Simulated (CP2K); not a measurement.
# PM3 run of SnSiH6O (SMILES [SiH3][O][SnH3])

What is the vertical singlet–triplet gap of SnSiH6O at PM3? 

The calculation is run with CP2K 2026.2.

6 further runs of the same task are left out: 1 that didn't finish, 5 set aside as unsound or not needed.

### Step 1. Starting point

SnSiH6O: 9 atoms, total charge 0, spin state singlet. SMILES: `[SiH3][O][SnH3]`. Geometry: relaxed at PBE0-D4/def2-TZVP.

Bond lengths: Si1–O2 1.627 Å, O2–Sn3 1.963 Å, Si1–H4 1.492 Å, Si1–H5 1.486 Å, Si1–H6 1.492 Å, Sn3–H7 1.699 Å, Sn3–H8 1.705 Å, Sn3–H9 1.705 Å. Some angles: Si1–O2–Sn3 136.6°, O2–Si1–H4 111.4°, O2–Si1–H5 109.0°, O2–Si1–H6 111.4°, O2–Sn3–H7 103.7°, O2–Sn3–H8 106.7°, O2–Sn3–H9 106.7°, H4–Si1–H5 108.8°, H4–Si1–H6 107.4°, H5–Si1–H6 108.8°.

### Step 2. The energy at PM3

qs.inp reads:

```
&GLOBAL
  PROJECT qs
  RUN_TYPE ENERGY
  PRINT_LEVEL MEDIUM
&END GLOBAL

&FORCE_EVAL
  METHOD QS
  &DFT
    &QS
      METHOD PM3
      EPS_DEFAULT 1.0E-10
      &SE
        &COULOMB
          CUTOFF [angstrom] 50
          RC_RANGE [angstrom] 0
        &END COULOMB
        &EXCHANGE
          CUTOFF [angstrom] 50
          RC_RANGE [angstrom] 0
        &END EXCHANGE
      &END SE
    &END QS
    &POISSON
      PERIODIC NONE
      POISSON_SOLVER ANALYTIC
    &END POISSON
    &SCF
      SCF_GUESS ATOMIC
      EPS_SCF 1.0E-06
      MAX_SCF 50
      &OT
        MINIMIZER DIIS
        PRECONDITIONER FULL_ALL
      &END OT
      &OUTER_SCF
        EPS_SCF 1.0E-06
        MAX_SCF 10
      &END OUTER_SCF
    &END SCF
    &PRINT
      &MOMENTS
        PERIODIC F
        REFERENCE COM
        MAX_MOMENT 1
      &END MOMENTS
      &MO_CUBES
        NLUMO 1
        NHOMO -1
        WRITE_CUBE F
      &END MO_CUBES
      &HIRSHFELD OFF
      &END HIRSHFELD
    &END PRINT
  &END DFT
  &SUBSYS
    &CELL
      ABC 16.3 16.5 16.5
      PERIODIC NONE
    &END CELL
    &COORD
      Si    -0.707500     1.106300    -0.961800
      O      0.549600     0.232700    -0.411000
      Sn     0.837100    -1.145700     0.956400
      H     -1.786000     0.228100    -1.502000
      H     -0.233000     2.004100    -2.046400
      H     -1.309600     1.937400     0.121200
      H      2.493700    -1.499800     0.829900
      H     -0.166000    -2.460900     0.544700
      H      0.410100    -0.448400     2.452000
    &END COORD
    &TOPOLOGY
      &CENTER_COORDINATES
      &END CENTER_COORDINATES
    &END TOPOLOGY
  &END SUBSYS
&END FORCE_EVAL
```

Started as:

```console
$ OMP_NUM_THREADS=1 cp2k.psmp qs.inp > qs.out
```

Output:

```text
CP2K| version string:                                       CP2K version 2026.2
[...]
 GLOBAL| Method name                                                        CP2K
[...]
 GLOBAL| Run type                                                         ENERGY
[...]
                             - Atoms:                                          9
[...]
                             - Spherical basis functions:                     18
[...]
 Number of electrons:                                                         20
[...]
     1 OT DIIS     0.15E+00    0.0     0.29768231       -16.9335429299 -1.69E+01
[...]
     4 OT DIIS     0.15E+00    0.0     0.00000075       -19.8258151075 -3.25E-10
  *** SCF run converged in     4 steps ***
  Core-core repulsion energy [eV]:                            837.49914389301057
  Core Hamiltonian energy [eV]:                              -824.72473628817795
  Two-electron integral energy [eV]:                        -1104.52454552701943
  Electronic energy [eV]:                                   -1376.98700905168744
  Total energy [eV]:                                         -539.48786515867698
  Atomic reference energy [eV]:                               538.42810922433409
  Heat of formation [kcal/mol]:                               -24.43855435031345
[...]
 SE_DIPOLE| Moment [Debye]          0.32813431       0.78634267      -0.92403473
 SE_DIPOLE| Derivative [a.u.]       0.00000000       0.00000000       0.00000000
 *** WARNING in qs_scf_post_se.F:140 :: Printing of MO cube files not ***
 *** implemented for Semi-Empirical method.                           ***
 ENERGY| Total FORCE_EVAL ( QS ) energy [hartree]            -19.825815107477272
[...]
```

Run time: 0.52 s. Hardware: 1 thread of Arm Neoverse V2, shared host.

### Step 3. The triplet at the same level

calc.inp reads:

```
&GLOBAL
   PROJECT_NAME calc
   RUN_TYPE ENERGY
   PRINT_LEVEL MEDIUM
&END GLOBAL

&FORCE_EVAL
   METHOD QS
   &DFT
      MULTIPLICITY 3
      UKS T
      &QS
         METHOD PM3
         EPS_DEFAULT 1.0E-10
         &SE
            &COULOMB
               CUTOFF [angstrom] 50
               RC_RANGE [angstrom] 0
            &END COULOMB
            &EXCHANGE
               CUTOFF [angstrom] 50
               RC_RANGE [angstrom] 0
            &END EXCHANGE
         &END SE
      &END QS
      &POISSON
         PERIODIC NONE
         POISSON_SOLVER ANALYTIC
      &END POISSON
      &SCF
         SCF_GUESS ATOMIC
         EPS_SCF 1.0E-06
         MAX_SCF 50
         &OT
            MINIMIZER DIIS
            PRECONDITIONER FULL_ALL
         &END OT
         &OUTER_SCF
            EPS_SCF 1.0E-06
            MAX_SCF 10
         &END OUTER_SCF
      &END SCF
      &PRINT
         &MOMENTS
            PERIODIC F
            REFERENCE COM
            MAX_MOMENT 1
         &END MOMENTS
         &MO_CUBES
            NLUMO 1
            NHOMO -1
            WRITE_CUBE F
         &END MO_CUBES
         &HIRSHFELD OFF
         &END HIRSHFELD
      &END PRINT
   &END DFT
   &SUBSYS
      &CELL
         ABC 16.3 16.5 16.5
         PERIODIC NONE
      &END CELL
      &COORD
         Si    -0.707500     1.106300    -0.961800
         O      0.549600     0.232700    -0.411000
         Sn     0.837100    -1.145700     0.956400
         H     -1.786000     0.228100    -1.502000
         H     -0.233000     2.004100    -2.046400
         H     -1.309600     1.937400     0.121200
         H      2.493700    -1.499800     0.829900
         H     -0.166000    -2.460900     0.544700
         H      0.410100    -0.448400     2.452000
      &END COORD
      &TOPOLOGY
         &CENTER_COORDINATES
         &END CENTER_COORDINATES
      &END TOPOLOGY
   &END SUBSYS
&END FORCE_EVAL
```

Started as:

```console
$ OMP_NUM_THREADS=1 cp2k.psmp -i calc.inp -o calc.out
```

Output:

```text
CP2K| version string:                                       CP2K version 2026.2
[...]
 GLOBAL| Method name                                                        CP2K
[...]
 GLOBAL| Run type                                                         ENERGY
[...]
                             - Atoms:                                          9
[...]
                             - Spherical basis functions:                     18
[...]
 Number of electrons:                                                         11
[...]
     1 OT DIIS     0.15E+00    0.0     0.16014349       -16.7603393840 -1.68E+01
[...]
    21 OT DIIS     0.15E+00    0.0     0.00000059       -19.7302596712 -5.38E-10
  *** SCF run converged in    21 steps ***
  Core-core repulsion energy [eV]:                            837.49914389301057
  Core Hamiltonian energy [eV]:                              -806.96731792292121
  Two-electron integral energy [eV]:                        -1134.83899094580806
  Electronic energy [eV]:                                   -1374.38681339582513
  Total energy [eV]:                                         -536.88766950281456
  Atomic reference energy [eV]:                               538.42810922433409
  Heat of formation [kcal/mol]:                                35.52338669477077
[...]
 SE_DIPOLE| Moment [Debye]          1.94742968      -1.71726994       1.23445443
 SE_DIPOLE| Derivative [a.u.]       0.00000000       0.00000000       0.00000000
 *** WARNING in qs_scf_post_se.F:140 :: Printing of MO cube files not ***
 *** implemented for Semi-Empirical method.                           ***
 ENERGY| Total FORCE_EVAL ( QS ) energy [hartree]            -19.730259671209524
[...]
```

Run time: 1 s. Hardware: 1 thread of Arm Neoverse V2, shared host.

### Step 4. What came out

At PM3:

| quantity | value |
| --- | --- |
| singlet: total energy | -19.82582 Eh |
| singlet: dipole moment | 1.26 D |
| singlet: heat of formation | -24.4 kcal/mol |
| triplet: total energy | -19.73026 Eh |
| triplet: dipole moment | 2.87 D |
| triplet: heat of formation | 35.5 kcal/mol |
| vertical energy of the triplet above the singlet | 2.600 eV |

At this shape the triplet lies 2.60 eV (60 kcal/mol) above the singlet.
